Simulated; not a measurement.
# InGa2: a trial structure relaxed, part 2 of 3

Where does InGa2 go from the start given, AlB2 type (P6/mmm, No. 191)?

DFT PBE, scalar-relativistic, plane waves, PAW. Earlier steps stand in the parts before.

## Step 3: A loose first relaxation

Input file input.yaml:

```yaml
crystal:
  lattice:
    - [3.904679712, 0.0, 0.0]
    - [-1.952339856, 3.3815518242, 0.0]
    - [0.0, 0.0, 4.2160163003]
  atoms:
    - { symbol: In, position: [0.0, 0.0, 0.0] }
    - { symbol: Ga, position: [0.3333333333, 0.6666666667, 0.5] }
    - { symbol: Ga, position: [0.6666666667, 0.3333333333, 0.5] }
basis:
  ecutwfc: 420
kpoints:
  mp_grid: { grid: [6, 6, 4] }
hamiltonian:
  xc: pbe
scf:
  occupations: { method: gaussian, width: 0.1 }
  lower_state_search: "off"
output:
  forces: true
  stress: true
  eigenvalues: true
relax:
  adjacent_minimum: "off"
  f_tol: 0.04
  max_steps: 70
  cell: { stress_tol: 0.4 }
```

The run is started by

```console
> dft run input.yaml --threads 1 --pin off --max-ram 2560MiB --backend cpu --events-out ev --progress --plain --runs-dir out
```

The log of the run:

```text
Warning: RAYON_NUM_THREADS=1 ignored (pool sized by the plan → 1); use --threads N
Engine: dft, aarch64-unknown-linux-gnu
Pseudopotentials: kind: paw
Pseudopotential: In, paw, valence charge 13, recommended cutoff 420 eV (normal), In.paw
Pseudopotential: Ga, paw, valence charge 13, recommended cutoff 420 eV (normal), Ga.paw
Functional definition: PBE
  parameter kappa = 0.804
  parameter beta = 0.06672455060314922
  exchange = pbe_x(kappa = kappa, mu = beta*pi^2/3)
  correlation = pbe_c(beta = beta)
Crystal: 3 atoms, lattice volume = 55.668 Å³
Basis set: ecut = 420 eV, 1107 PW (Γ), exchange–correlation on 54×54×60 points (8 copies of the dense FFT grid, shifted against one another)
Bands: 24, of which v1, the nominal top of the filled ones, is band 20 counted from 1 (19 counted from 0)
Symmetry: 24 space group operations
Space group: P6/mmm (ITA 191), of the structure as read, at distance tolerance 3.8e-5 Å
k-points: 21 of 144
Non-local potential: In, projectors of the file, l = 0: 2, l = 1: 2, l = 2: 2, l = 3: 2
Non-local potential: Ga, projectors of the file, l = 0: 2, l = 1: 2, l = 2: 3, l = 3: 1
PAW form: soft (Blöchl's): semilocal exchange-correlation on the pseudo side does not see the compensation charge
PAW one-centre angular grid: In, 590 points (default); XC on 64 Gauss nodes
PAW one-centre angular grid: Ga, 590 points (default); XC on 64 Gauss nodes
Initial density: superposition of atomic densities (neutral atoms: chi_scale 0, normalization atom), corrected by the library's trained network
Initial wavefunctions: pseudopotential atomic-orbital guess
Functional: x = pbe(κ = 0.804, μ = 0.2195149727645171), c = pbe(β = 0.06672455060314922)
SCF iter   1: F=—  HF=-13162.750376 eV  |F-HF|=—  |Δ(HF+E_count)|=         —  Δρ=1.68e-3  dr2=2.39e-3  ethr=1.77e-3  ⟨swp⟩=5.8  Hψ=2084  notcnv=0
preconditioner: auto → Resta (q_TF=auto, 2.571 Å⁻¹)  ε∞=4.6  [insulator: Δε(μ)=0.176 eV  Ē_g=16.465 eV  σ=0.100 eV  W_gap=0.59  n_scr=20 (ndim 8)  ℏωp=31.1 eV  f_vac=0.000  D(μ)=1.39/eV (n_scr^D=8)  ε∞_Penn≈4.6]
SCF iter   2: F=—  HF=-13162.750304 eV  |F-HF|=—  |Δ(HF+E_count)|=   7.15e-5  Δρ=1.07e-3  dr2=8.68e-4  ethr=6.12e-6  ⟨swp⟩=2.2  Hψ=855  notcnv=0
SCF iter   3: F=—  HF=-13162.750229 eV  |F-HF|=—  |Δ(HF+E_count)|=   7.58e-5  Δρ=1.70e-4  dr2=2.42e-5  ethr=2.23e-6  ⟨swp⟩=2.0  Hψ=579  notcnv=0
SCF iter   4: F=—  HF=-13162.750221 eV  |F-HF|=—  |Δ(HF+E_count)|=   7.63e-6  Δρ=6.13e-5  dr2=1.96e-6  ethr=6.21e-8  ⟨swp⟩=2.3  Hψ=914  notcnv=0
SCF iter   5: F=—  HF=-13162.750222 eV  |F-HF|=—  |Δ(HF+E_count)|=   8.99e-7  Δρ=4.51e-5  dr2=6.44e-7  ethr=5.02e-9  ⟨swp⟩=2.0  Hψ=897  notcnv=0
SCF iter   6: F=-13162.750221 eV  HF=-13162.750221 eV  |F-HF|=1.28e-8  |Δ(HF+E_count)|=   4.99e-7  Δρ=6.69e-6  dr2=1.77e-8  ethr=2.56e-10  ⟨swp⟩=4.4  Hψ=2401  notcnv=0
the search or the solves at the SCF's close seem to have found levels that the self-consistency loop had missed (the run counts 1). By its estimate they hold under 1e-12 electrons; where the run keeps them, the occupations were computed again with them
SCF 1 converged in 6 iterations: F = -13162.750221 eV  dr2 = 1.77e-8
relax step   1: F+E_penalty+E_count = -13162.75022140 eV  Δ(F+E_penalty+E_count) = +0.000e0 eV  max|allowed force component| = 1.974e-16 eV/Å  Δτ_max = 0.0000 Å  P = +20.730 GPa  Ω = 55.668 Å³  (6 SCF iters, dr2 threshold 1.00e-7 eV, accepted)
Crystal: 3 atoms, lattice volume = 62.563 Å³
Basis set: ecut = 420 eV, 1203 PW (Γ), exchange–correlation on 54×54×60 points (8 copies of the dense FFT grid, shifted against one another)
Initial density: handed on by an earlier stage of this run
Initial wavefunctions: those handed on with the density
iter 1 solved again at ethr=1.02e-4 eV; its pass at ethr=3.10e-3 eV (dr2=3.98e-2 eV) is discarded
SCF iter   1: F=—  HF=-13163.431041 eV  |F-HF|=—  |Δ(HF+E_count)|=         —  Δρ=6.93e-3  dr2=3.98e-2  ethr=1.02e-4  ⟨swp⟩=1.1  Hψ=3320  notcnv=0
preconditioner: auto → Kerker (q_TF=auto, 2.522 Å⁻¹)  [metal: Δε(μ)=0.047 eV  Ē_g=16.007 eV  σ=0.100 eV  W_gap=0.26  n_scr=20 (ndim 8)  ℏωp=29.3 eV  f_vac=0.000  D(μ)=1.97/eV (n_scr^D=20)]
SCF iter   2: F=—  HF=-13163.423278 eV  |F-HF|=—  |Δ(HF+E_count)|=   7.76e-3  Δρ=3.85e-3  dr2=1.51e-2  ethr=1.02e-4  ⟨swp⟩=1.0  Hψ=504  notcnv=0
SCF iter   3: F=—  HF=-13163.419323 eV  |F-HF|=—  |Δ(HF+E_count)|=   3.96e-3  Δρ=7.52e-4  dr2=5.45e-4  ethr=3.87e-5  ⟨swp⟩=2.9  Hψ=902  notcnv=0
SCF iter   4: F=—  HF=-13163.418882 eV  |F-HF|=—  |Δ(HF+E_count)|=   4.41e-4  Δρ=6.87e-4  dr2=2.84e-4  ethr=1.40e-6  ⟨swp⟩=2.2  Hψ=972  notcnv=0
SCF iter   5: F=—  HF=-13163.418827 eV  |F-HF|=—  |Δ(HF+E_count)|=   5.48e-5  Δρ=1.16e-4  dr2=1.77e-5  ethr=7.28e-7  ⟨swp⟩=2.4  Hψ=888  notcnv=0
SCF iter   6: F=—  HF=-13163.418824 eV  |F-HF|=—  |Δ(HF+E_count)|=   2.63e-6  Δρ=5.68e-5  dr2=3.22e-6  ethr=4.53e-8  ⟨swp⟩=2.4  Hψ=910  notcnv=0
SCF iter   7: F=—  HF=-13163.418825 eV  |F-HF|=—  |Δ(HF+E_count)|=   2.94e-7  Δρ=1.81e-5  dr2=3.73e-7  ethr=8.24e-9  ⟨swp⟩=2.9  Hψ=909  notcnv=0
SCF iter   8: F=-13163.418825 eV  HF=-13163.418825 eV  |F-HF|=1.31e-8  |Δ(HF+E_count)|=   1.60e-8  Δρ=5.09e-6  dr2=3.29e-8  ethr=7.69e-10  ⟨swp⟩=5.8  Hψ=2229  notcnv=0
SCF 2 converged in 8 iterations: F = -13163.418825 eV  dr2 = 3.29e-8
relax step   2: F+E_penalty+E_count = -13163.41882473 eV  Δ(F+E_penalty+E_count) = -6.686e-1 eV  max|allowed force component| = 5.397e-17 eV/Å  Δτ_max = 0.0000 Å  P = +8.059 GPa  Ω = 62.563 Å³  energy of the carried Pulay correction = -2.544e-3 eV  (8 SCF iters, dr2 threshold 3.00e-7 eV, accepted)
Crystal: 3 atoms, lattice volume = 67.281 Å³
Basis set: ecut = 420 eV, 1293 PW (Γ), exchange–correlation on 54×54×60 points (8 copies of the dense FFT grid, shifted against one another)
iter 1 solved again at ethr=4.40e-5 eV; its pass at ethr=3.10e-3 eV (dr2=1.72e-2 eV) is discarded
SCF iter   1: F=—  HF=-13163.618806 eV  |F-HF|=—  |Δ(HF+E_count)|=         —  Δρ=4.19e-3  dr2=1.74e-2  ethr=4.40e-5  ⟨swp⟩=1.4  Hψ=3228  notcnv=0
preconditioner: auto → Resta (q_TF=auto, 2.491 Å⁻¹)  ε∞=4.3  [insulator: Δε(μ)=0.157 eV  Ē_g=15.667 eV  σ=0.100 eV  W_gap=0.73  n_scr=20 (ndim 8)  ℏωp=28.3 eV  f_vac=0.000  D(μ)=1.20/eV (n_scr^D=8)  ε∞_Penn≈4.3]
SCF iter   2: F=—  HF=-13163.614554 eV  |F-HF|=—  |Δ(HF+E_count)|=   4.25e-3  Δρ=2.13e-3  dr2=4.70e-3  ethr=4.40e-5  ⟨swp⟩=1.2  Hψ=509  notcnv=0
SCF iter   3: F=—  HF=-13163.613321 eV  |F-HF|=—  |Δ(HF+E_count)|=   1.23e-3  Δρ=3.65e-4  dr2=8.70e-5  ethr=1.20e-5  ⟨swp⟩=3.0  Hψ=903  notcnv=0
SCF iter   4: F=—  HF=-13163.613223 eV  |F-HF|=—  |Δ(HF+E_count)|=   9.80e-5  Δρ=2.76e-4  dr2=1.98e-5  ethr=2.23e-7  ⟨swp⟩=3.2  Hψ=1032  notcnv=0
SCF iter   5: F=—  HF=-13163.613219 eV  |F-HF|=—  |Δ(HF+E_count)|=   3.60e-6  Δρ=5.53e-5  dr2=1.55e-6  ethr=5.09e-8  ⟨swp⟩=2.0  Hψ=885  notcnv=0
SCF iter   6: F=-13163.613220 eV  HF=-13163.613220 eV  |F-HF|=3.59e-8  |Δ(HF+E_count)|=   5.22e-7  Δρ=1.17e-5  dr2=8.31e-8  ethr=7.69e-10  ⟨swp⟩=6.9  Hψ=2635  notcnv=0
SCF 3 converged in 6 iterations: F = -13163.613220 eV  dr2 = 8.31e-8
relax step   3: F+E_penalty+E_count = -13163.61321983 eV  Δ(F+E_penalty+E_count) = -1.944e-1 eV  max|allowed force component| = 2.498e-16 eV/Å  Δτ_max = 0.0000 Å  P = +2.388 GPa  Ω = 67.281 Å³  energy of the carried Pulay correction = -4.091e-3 eV  (6 SCF iters, dr2 threshold 3.00e-7 eV, accepted)
Crystal: 3 atoms, lattice volume = 69.788 Å³
Basis set: ecut = 420 eV, 1353 PW (Γ), exchange–correlation on 54×54×60 points (8 copies of the dense FFT grid, shifted against one another)
iter 1 solved again at ethr=5.11e-6 eV; its pass at ethr=3.10e-3 eV (dr2=1.99e-3 eV) is discarded
SCF iter   1: F=—  HF=-13163.635550 eV  |F-HF|=—  |Δ(HF+E_count)|=         —  Δρ=1.44e-3  dr2=2.23e-3  ethr=5.11e-6  ⟨swp⟩=2.0  Hψ=3202  notcnv=0
preconditioner: auto → Resta (q_TF=auto, 2.476 Å⁻¹)  ε∞=4.2  [insulator: Δε(μ)=0.187 eV  Ē_g=15.512 eV  σ=0.100 eV  W_gap=0.81  n_scr=20 (ndim 8)  ℏωp=27.8 eV  f_vac=0.000  D(μ)=0.83/eV (n_scr^D=2)  ε∞_Penn≈4.2]
SCF iter   2: F=—  HF=-13163.635024 eV  |F-HF|=—  |Δ(HF+E_count)|=   5.26e-4  Δρ=8.15e-4  dr2=7.18e-4  ethr=5.11e-6  ⟨swp⟩=1.2  Hψ=512  notcnv=0
SCF iter   3: F=—  HF=-13163.634846 eV  |F-HF|=—  |Δ(HF+E_count)|=   1.79e-4  Δρ=1.19e-4  dr2=1.07e-5  ethr=1.84e-6  ⟨swp⟩=2.6  Hψ=770  notcnv=0
SCF iter   4: F=—  HF=-13163.634833 eV  |F-HF|=—  |Δ(HF+E_count)|=   1.27e-5  Δρ=1.04e-4  dr2=3.73e-6  ethr=2.75e-8  ⟨swp⟩=2.6  Hψ=978  notcnv=0
SCF iter   5: F=—  HF=-13163.634831 eV  |F-HF|=—  |Δ(HF+E_count)|=   1.86e-6  Δρ=2.29e-5  dr2=5.80e-7  ethr=9.55e-9  ⟨swp⟩=2.2  Hψ=985  notcnv=0
SCF iter   6: F=-13163.634831 eV  HF=-13163.634831 eV  |F-HF|=1.04e-7  |Δ(HF+E_count)|=   5.31e-8  Δρ=1.21e-5  dr2=1.26e-7  ethr=7.69e-10  ⟨swp⟩=6.6  Hψ=2528  notcnv=0
SCF 4 converged in 6 iterations: F = -13163.634831 eV  dr2 = 1.26e-7
relax step   4: F+E_penalty+E_count = -13163.63483088 eV  Δ(F+E_penalty+E_count) = -2.161e-2 eV  max|allowed force component| = 8.327e-17 eV/Å  Δτ_max = 0.0000 Å  P = +0.349 GPa  Ω = 69.788 Å³  energy of the carried Pulay correction = -4.884e-3 eV  (6 SCF iters, dr2 threshold 3.00e-7 eV, accepted)
Crystal: 3 atoms, lattice volume = 70.113 Å³
iter 1 solved again at ethr=7.70e-7 eV; its pass at ethr=3.10e-3 eV (dr2=3.00e-4 eV) is discarded
SCF iter   1: F=—  HF=-13163.635980 eV  |F-HF|=—  |Δ(HF+E_count)|=         —  Δρ=3.93e-4  dr2=2.31e-4  ethr=7.70e-7  ⟨swp⟩=3.0  Hψ=2984  notcnv=0
preconditioner: auto → Resta (q_TF=auto, 2.474 Å⁻¹)  ε∞=4.2  [insulator: Δε(μ)=0.138 eV  Ē_g=15.481 eV  σ=0.100 eV  W_gap=0.67  n_scr=20 (ndim 8)  ℏωp=27.7 eV  f_vac=0.000  D(μ)=0.95/eV (n_scr^D=2)  ε∞_Penn≈4.2]
SCF iter   2: F=—  HF=-13163.635910 eV  |F-HF|=—  |Δ(HF+E_count)|=   6.96e-5  Δρ=2.20e-4  dr2=7.27e-5  ethr=5.93e-7  ⟨swp⟩=1.2  Hψ=513  notcnv=0
SCF iter   3: F=—  HF=-13163.635888 eV  |F-HF|=—  |Δ(HF+E_count)|=   2.26e-5  Δρ=2.96e-5  dr2=5.46e-7  ethr=1.86e-7  ⟨swp⟩=2.0  Hψ=578  notcnv=0
SCF iter   4: F=-13163.635888 eV  HF=-13163.635888 eV  |F-HF|=3.02e-8  |Δ(HF+E_count)|=   1.94e-7  Δρ=1.33e-5  dr2=1.10e-7  ethr=7.69e-10  ⟨swp⟩=7.0  Hψ=2603  notcnv=0
SCF 5 converged in 4 iterations: F = -13163.635888 eV  dr2 = 1.10e-7
relax step   5: F+E_penalty+E_count = -13163.63588776 eV  Δ(F+E_penalty+E_count) = -1.057e-3 eV  max|allowed force component| = 7.093e-17 eV/Å  Δτ_max = 0.0000 Å  P = +0.017 GPa  Ω = 70.113 Å³  energy of the carried Pulay correction = -4.977e-3 eV  (4 SCF iters, dr2 threshold 3.00e-7 eV, accepted)
Basis set: ecut = 420 eV, 1353 PW (Γ), exchange–correlation on 60×60×60 points (8 copies of the dense FFT grid, shifted against one another)
Initial wavefunctions: pseudopotential atomic-orbital guess (no wavefunctions were taken with the density)
iter 1 solved again at ethr=3.80e-7 eV; its pass at ethr=3.10e-3 eV (dr2=1.48e-4 eV) is discarded
SCF iter   1: F=—  HF=-13163.628773 eV  |F-HF|=—  |Δ(HF+E_count)|=         —  Δρ=2.20e-3  dr2=8.87e-5  ethr=3.80e-7  ⟨swp⟩=2.2  Hψ=3199  notcnv=0
preconditioner: auto → Resta (q_TF=auto, 2.474 Å⁻¹)  ε∞=4.2  [insulator: Δε(μ)=0.145 eV  Ē_g=15.481 eV  σ=0.100 eV  W_gap=0.69  n_scr=20 (ndim 8)  ℏωp=27.7 eV  f_vac=0.000  D(μ)=0.92/eV (n_scr^D=2)  ε∞_Penn≈4.2]
SCF iter   2: F=—  HF=-13163.641775 eV  |F-HF|=—  |Δ(HF+E_count)|=   1.30e-2  Δρ=1.13e-3  dr2=3.23e-5  ethr=2.28e-7  ⟨swp⟩=2.0  Hψ=910  notcnv=0
SCF iter   3: F=—  HF=-13163.645521 eV  |F-HF|=—  |Δ(HF+E_count)|=   3.75e-3  Δρ=4.08e-4  dr2=3.28e-6  ethr=8.29e-8  ⟨swp⟩=2.0  Hψ=898  notcnv=0
SCF iter   4: F=—  HF=-13163.646085 eV  |F-HF|=—  |Δ(HF+E_count)|=   5.64e-4  Δρ=1.18e-5  dr2=9.16e-8  ethr=8.41e-9  ⟨swp⟩=2.0  Hψ=908  notcnv=0
SCF iter   5: F=—  HF=-13163.646085 eV  |F-HF|=—  |Δ(HF+E_count)|=   7.35e-8  Δρ=4.51e-6  dr2=1.64e-8  ethr=2.35e-10  ⟨swp⟩=2.0  Hψ=883  notcnv=0
SCF iter   6: F=—  HF=-13163.646085 eV  |F-HF|=—  |Δ(HF+E_count)|=   7.26e-9  Δρ=2.11e-6  dr2=2.52e-9  ethr=4.20e-11  ⟨swp⟩=2.0  Hψ=899  notcnv=0
SCF iter   7: F=-13163.646085 eV  HF=-13163.646085 eV  |F-HF|=3.27e-11  |Δ(HF+E_count)|=   6.10e-9  Δρ=6.05e-7  dr2=3.69e-10  ethr=4.92e-12  ⟨swp⟩=4.0  Hψ=1507  notcnv=0
SCF 6 converged in 7 iterations: F = -13163.646085 eV  dr2 = 3.69e-10
relax step   6: F+E_penalty+E_count = -13163.64608541 eV  Δ(F+E_penalty+E_count) = -1.020e-2 eV  max|allowed force component| = 6.939e-17 eV/Å  Δτ_max = 0.0000 Å  P = +0.274 GPa  Ω = 70.113 Å³  stress off target by 4.51e-1 GPa  SCF on the basis re-selected at this cell (its energy is not comparable with the rows above)  (7 SCF iters)
basis re-selected at this cell: Δ(F+E_penalty+E_count) = -1.020e-2 eV, ΔP = +0.257 GPa vs the last step (what re-selecting the basis moved, of the pressure what is left beyond the Pulay correction that the steps carried, after the strain that the cell walked since its last selection, with what the two solves' SCF thresholds leave and, on support functions, any second-order correction that the steps lacked; it is no measure of the basis error at this ecutwfc). The dense FFT grid was sized anew with the basis: this SCF ran on 30×30×30 points, the steps before it on 27×27×30, so part of this shift can come from that change (see relax.cell in the input reference). This SCF's stress stands 4.51e-1 GPa from its target on what of the cell is left free (relax.cell.stress_tol is 4.00e-1 GPa) and its largest allowed force component is 6.94e-17 eV/Å (relax.f_tol is 4.00e-2 eV/Å): not within both, so this SCF does not close the relaxation
Crystal: 3 atoms, lattice volume = 70.333 Å³
Basis set: ecut = 420 eV, 1365 PW (Γ), exchange–correlation on 60×60×60 points (8 copies of the dense FFT grid, shifted against one another)
iter 1 solved again at ethr=1.25e-6 eV; its pass at ethr=3.10e-3 eV (dr2=4.89e-4 eV) is discarded
SCF iter   1: F=—  HF=-13163.647347 eV  |F-HF|=—  |Δ(HF+E_count)|=         —  Δρ=4.91e-4  dr2=4.31e-4  ethr=1.25e-6  ⟨swp⟩=2.0  Hψ=2595  notcnv=0
preconditioner: auto → Kerker (q_TF=auto, 2.473 Å⁻¹)  [metal: Δε(μ)=0.063 eV  Ē_g=15.462 eV  σ=0.100 eV  W_gap=0.33  n_scr=20 (ndim 8)  ℏωp=27.7 eV  f_vac=0.000  D(μ)=1.23/eV (n_scr^D=8)]
SCF iter   2: F=—  HF=-13163.647277 eV  |F-HF|=—  |Δ(HF+E_count)|=   6.93e-5  Δρ=3.23e-4  dr2=2.23e-4  ethr=1.10e-6  ⟨swp⟩=1.0  Hψ=504  notcnv=0
SCF iter   3: F=—  HF=-13163.647211 eV  |F-HF|=—  |Δ(HF+E_count)|=   6.68e-5  Δρ=9.58e-5  dr2=1.02e-5  ethr=5.71e-7  ⟨swp⟩=2.0  Hψ=577  notcnv=0
SCF iter   4: F=—  HF=-13163.647203 eV  |F-HF|=—  |Δ(HF+E_count)|=   8.00e-6  Δρ=7.11e-5  dr2=4.87e-6  ethr=2.60e-8  ⟨swp⟩=2.0  Hψ=885  notcnv=0
SCF iter   5: F=—  HF=-13163.647202 eV  |F-HF|=—  |Δ(HF+E_count)|=   9.64e-7  Δρ=2.36e-5  dr2=6.76e-7  ethr=1.25e-8  ⟨swp⟩=3.0  Hψ=895  notcnv=0
SCF iter   6: F=-13163.647202 eV  HF=-13163.647202 eV  |F-HF|=2.52e-8  |Δ(HF+E_count)|=   7.52e-9  Δρ=9.42e-6  dr2=1.25e-7  ethr=7.69e-10  ⟨swp⟩=4.7  Hψ=1830  notcnv=0
SCF 7 converged in 6 iterations: F = -13163.647202 eV  dr2 = 1.25e-7
relax step   7: F+E_penalty+E_count = -13163.64720157 eV  Δ(F+E_penalty+E_count) = -1.116e-3 eV  max|allowed force component| = 2.267e-16 eV/Å  Δτ_max = 0.0000 Å  P = +0.019 GPa  Ω = 70.333 Å³  energy of the carried Pulay correction = -5.156e-5 eV  (6 SCF iters, dr2 threshold 3.00e-7 eV, accepted)
iter 1 solved again at ethr=1.72e-7 eV; its pass at ethr=3.10e-3 eV (dr2=6.70e-5 eV) is discarded
SCF iter   1: F=—  HF=-13163.646957 eV  |F-HF|=—  |Δ(HF+E_count)|=         —  Δρ=2.29e-4  dr2=9.25e-7  ethr=1.72e-7  ⟨swp⟩=2.4  Hψ=3199  notcnv=0
preconditioner: auto → Kerker (q_TF=auto, 2.473 Å⁻¹)  [metal: Δε(μ)=0.069 eV  Ē_g=15.461 eV  σ=0.100 eV  W_gap=0.36  n_scr=20 (ndim 8)  ℏωp=27.7 eV  f_vac=0.000  D(μ)=1.21/eV (n_scr^D=8)]
SCF iter   2: F=—  HF=-13163.647170 eV  |F-HF|=—  |Δ(HF+E_count)|=   2.13e-4  Δρ=1.16e-4  dr2=2.84e-7  ethr=2.37e-9  ⟨swp⟩=2.3  Hψ=761  notcnv=0
SCF iter   3: F=—  HF=-13163.647245 eV  |F-HF|=—  |Δ(HF+E_count)|=   7.49e-5  Δρ=5.51e-6  dr2=2.20e-8  ethr=7.29e-10  ⟨swp⟩=2.5  Hψ=911  notcnv=0
SCF iter   4: F=—  HF=-13163.647245 eV  |F-HF|=—  |Δ(HF+E_count)|=   3.92e-8  Δρ=3.97e-6  dr2=1.14e-8  ethr=5.63e-11  ⟨swp⟩=2.0  Hψ=767  notcnv=0
SCF iter   5: F=-13163.647245 eV  HF=-13163.647245 eV  |F-HF|=5.82e-10  |Δ(HF+E_count)|=   5.51e-8  Δρ=9.09e-7  dr2=9.67e-10  ethr=4.92e-12  ⟨swp⟩=3.0  Hψ=1882  notcnv=0
SCF 8 converged in 5 iterations: F = -13163.647245 eV  dr2 = 9.67e-10
relax step   8: F+E_penalty+E_count = -13163.64724541 eV  Δ(F+E_penalty+E_count) = -4.384e-5 eV  max|allowed force component| = 2.359e-16 eV/Å  Δτ_max = 0.0000 Å  P = +0.018 GPa  Ω = 70.333 Å³  stress off target by 1.82e-1 GPa  SCF on the basis re-selected at this cell (its energy is not comparable with the rows above)  (5 SCF iters)
basis re-selected at this cell: Δ(F+E_penalty+E_count) = -4.384e-5 eV, ΔP = -0.001 GPa vs the last step (what re-selecting the basis moved, of the pressure what is left beyond the Pulay correction that the steps carried, after the strain that the cell walked since its last selection, with what the two solves' SCF thresholds leave and, on support functions, any second-order correction that the steps lacked; it is no measure of the basis error at this ecutwfc). This SCF's stress stands 1.82e-1 GPa from its target on what of the cell is left free (relax.cell.stress_tol is 4.00e-1 GPa) and its largest allowed force component is 2.36e-16 eV/Å (relax.f_tol is 4.00e-2 eV/Å): within both
SCF converged after 5 iterations
Free energy (F): -13163.647245 eV
Harris-Foulkes:  -13163.647245 eV  (|F-HF|=5.82e-10)
Internal energy: -13163.641192 eV  (E = F + TS)
E sigma→0 (E₀):  -13163.644219 eV
Entropy (-TS):   -0.006053 eV (-2.018 meV/atom)
Fermi energy:    8.498608 eV
--- Per-component energies (eV) ---
  E_band       = -143.845671
  E_kinetic    = 470.141009
  E_local      = -5112.298257  (includes V_loc(G=0)·N_el)
  E_nonlocal   = 1210.640736
  E_hartree    = 2306.974709
  E_xc         = -354.083485
  E_vxc        = -215.440323  (∫ρ·V_xc dr)
  E_paw        = -8123.582587  (= ΣΔE_a)
  E_vpaw       = -1110.838422  (= ΣTr[D̂ρ^β])
  E_aug_tail   = -0.000218  (compensation charges beyond the density's cutoff)
  E_ewald      = -3561.433099
  E_smearing   = -0.006053  (= −TS)
  E_closure    = 0.000000  (closes the sum)
  Σ components = -13163.647245   (vs F -13163.647245, Δ=0.00e0)
--- Forces (eV/Å), atoms counted from 1 ---
  atom   1  In    -0.00000000     0.00000000     0.00000000
  atom   2  Ga    -0.00000000    -0.00000000     0.00000000
  atom   3  Ga     0.00000000     0.00000000    -0.00000000
  max |Σ_I F_I| component: 2.59e-31 eV/Å
--- Stress (GPa, compression-positive) ---
        0.117741      -0.000000       0.000000
       -0.000000       0.117741       0.000000
        0.000000       0.000000      -0.181665
  P = ⅓ Tr σ = 0.0179 GPa (0.179 kbar)
--- Band table (eV; the first three rows and the last of 21) ---
  k-point 0: bands = ["-6.4967", "-6.3638", "-6.3638", "-6.3597", "-6.3597", "-6.1919", "-6.1919", "-6.1852", "-6.1852", "-6.1296", "-5.8564", "-5.8340", "-5.8340", "-5.7998", "-5.7998", "-1.4671", "6.5754", "7.0932", "8.9679", "8.9679", "9.2842", "10.3082", "10.3082", "13.2363"]
  k-point 1: bands = ["-6.4856", "-6.3795", "-6.3795", "-6.3590", "-6.3590", "-6.2211", "-6.2211", "-6.1607", "-6.1607", "-6.1253", "-5.8470", "-5.8179", "-5.8179", "-5.8019", "-5.8019", "-1.0615", "3.7092", "9.1103", "9.1103", "9.5761", "10.0835", "10.8874", "10.8874", "14.3998"]
  k-point 2: bands = ["-6.4745", "-6.3937", "-6.3937", "-6.3589", "-6.3589", "-6.2360", "-6.2360", "-6.1507", "-6.1507", "-6.1211", "-5.8380", "-5.8039", "-5.8039", "-5.8026", "-5.8026", "-0.4020", "2.0948", "9.2695", "9.2695", "9.9794", "12.4045", "12.4565", "12.4565", "12.6011"]
  k-point 20: bands = ["-6.5914", "-6.4386", "-6.4386", "-6.4196", "-6.2689", "-6.2689", "-6.1149", "-6.1149", "-6.1134", "-5.9141", "-5.8815", "-5.8815", "-5.8167", "-5.8150", "-5.8150", "2.7238", "2.7238", "4.7613", "4.9065", "6.7284", "6.7284", "13.9251", "14.8561", "14.8561"]
--- Relaxed structure (6 steps of the walk, 6 accepted, 2 SCFs on fresh bases) ---
  F+E_penalty+E_count = -13163.64724541 eV   max|allowed force component| = 2.359e-16 eV/Å   (the final SCF, on the basis selected at the relaxed cell)
  cell:  # Å, volume = 70.3333 Å³
    - [4.329822931775792, 6.54861767948007e-33, -9.854655092596867e-18]
    - [-2.164911465887896, 3.7497366528062503, 4.927327546298433e-18]
    - [-1.0640408322543064e-17, -4.253092690181324e-34, 4.332016285275741]
  atoms:
    - { symbol: In, position: [2.019119021604342e-34, -5.37899145398127e-35, 7.418412301374843e-68] }
    - { symbol: Ga, position: [0.3333333333333333, 0.6666666666666666, 0.4999999999999999] }
    - { symbol: Ga, position: [0.6666666666666666, 0.3333333333333333, 0.4999999999999999] }
```

Wall time 17 s (1 thread of Arm Neoverse V1, shared host); peak memory 0.35 GiB.

Relaxation path:

| step | E - E(step 1) (eV/cell) | largest force component (eV/Å) | pressure (GPa) | volume (Å³) |
| --- | --- | --- | --- | --- |
| 1 | 0.0000 | 0.0000 | 20.73 | 55.67 |
| 2 | -0.6686 | 0.0000 | 8.06 | 62.56 |
| 3 | -0.8630 | 0.0000 | 2.39 | 67.28 |
| 4 | -0.8846 | 0.0000 | 0.35 | 69.79 |
| 5 | -0.8857 | 0.0000 | 0.02 | 70.11 |
| 6 | -0.8959 | 0.0000 | 0.27 | 70.11 |
| 7 | -0.8970 | 0.0000 | 0.02 | 70.33 |
| 8 | -0.8970 | 0.0000 | 0.02 | 70.33 |

Step 1 is the start. Steps 6, 8 each repeat the geometry before them on a plane-wave basis chosen anew, so the energy can jump there without any move.

|  | before | after | change |
| --- | --- | --- | --- |
| a (Å) | 3.905 | 4.330 | +10.9 % |
| b (Å) | 3.905 | 4.330 | +10.9 % |
| c (Å) | 4.216 | 4.332 | +2.8 % |
| volume (Å³/atom) | 18.56 | 23.44 | +26.3 % |
| shortest distance (Å) | 2.254 | 2.500 | +10.9 % |
| space group (0.01 Å) | P6/mmm | P6/mmm | same |

Forces and stress were held to the start's 24 operations: a distortion of lower symmetry was not tested.

(Part 2 of 3 ends here.)
